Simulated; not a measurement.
# Ti3W2N5: one candidate of a structure search, part 2 of 4

Aim: relax a trial structure of Ti3W2N5 and see where it ends.

DFT PBE, scalar-relativistic, plane waves, PAW. The steps go on from the part before.

### Step 4. Another rough relaxation

The end of the coarse run is made exact in the group found at a tolerance of 0.06 Å and reduced to its primitive cell. The moments had died out, so spin is switched off.

File input.yaml:

```yaml
crystal:
  lattice:
    - [2.873543501, 0.0, 0.0]
    - [-1.4367717505, 2.4885616707, 0.0]
    - [0.0, 0.0, 13.9553531561]
  atoms:
    - { symbol: Ti, position: [0.3333333333, 0.6666666667, 0.0952945422] }
    - { symbol: Ti, position: [0.3333333333, 0.6666666667, 0.5] }
    - { symbol: Ti, position: [0.3333333333, 0.6666666667, 0.9047054578] }
    - { symbol: W, position: [0.3333333333, 0.6666666667, 0.298534027] }
    - { symbol: W, position: [0.3333333333, 0.6666666667, 0.701465973] }
    - { symbol: "N", position: [0.0, 0.0, 0.0] }
    - { symbol: "N", position: [0.0, 0.0, 0.2024860932] }
    - { symbol: "N", position: [0.0, 0.0, 0.3958998179] }
    - { symbol: "N", position: [0.0, 0.0, 0.6041001821] }
    - { symbol: "N", position: [0.0, 0.0, 0.7975139068] }
basis:
  ecutwfc: 420
kpoints:
  mp_grid: { grid: [6, 6, 2] }
hamiltonian:
  xc: pbe
scf:
  occupations: { method: gaussian, width: 0.1 }
  lower_state_search: "off"
output:
  forces: true
  stress: true
  eigenvalues: true
relax:
  adjacent_minimum: "off"
  f_tol: 0.04
  max_steps: 70
  cell: { stress_tol: 0.4 }
```

Launch:

```
dft run input.yaml --threads 1 --pin off --max-ram 2560MiB --backend cpu --events-out ev --progress --plain --runs-dir out
```

The log of the run, shortened:

```text
[...]
relax step   3: F+E_penalty+E_count = -30199.44056051 eV  Δ(F+E_penalty+E_count) = -8.100e-5 eV  max|allowed force component| = 8.544e-3 eV/Å  Δτ_max = 0.0000 Å  P = +0.024 GPa  Ω = 99.811 Å³  stress off target by 1.08e-1 GPa  SCF on the basis re-selected at this cell (its energy is not [...]
SCF converged after 6 iterations
Free energy (F): -30199.440561 eV
[...]
E sigma→0 (E₀):  -30199.431031 eV
[...]
    - { symbol: W, position: [0.33333333333333326, 0.6666666666666665, 0.7014399944022411] }
    - { symbol: N, position: [0.0, -3.700743415524894e-17, 0.0] }
    - { symbol: N, position: [0.0, -3.700743415524894e-17, 0.20258322153297476] }
    - { symbol: N, position: [0.0, -3.700743415524894e-17, 0.39591548162846807] }
    - { symbol: N, position: [0.0, -3.700743415524894e-17, 0.604084518371532] }
    - { symbol: N, position: [0.0, -3.700743415524894e-17, 0.7974167784670252] }
```

It took 55 s on 1 thread of Intel Xeon at 2.50GHz (Skylake/Cascade Lake), shared host; peak memory 0.41 GiB.

[end of part 2 of 4]
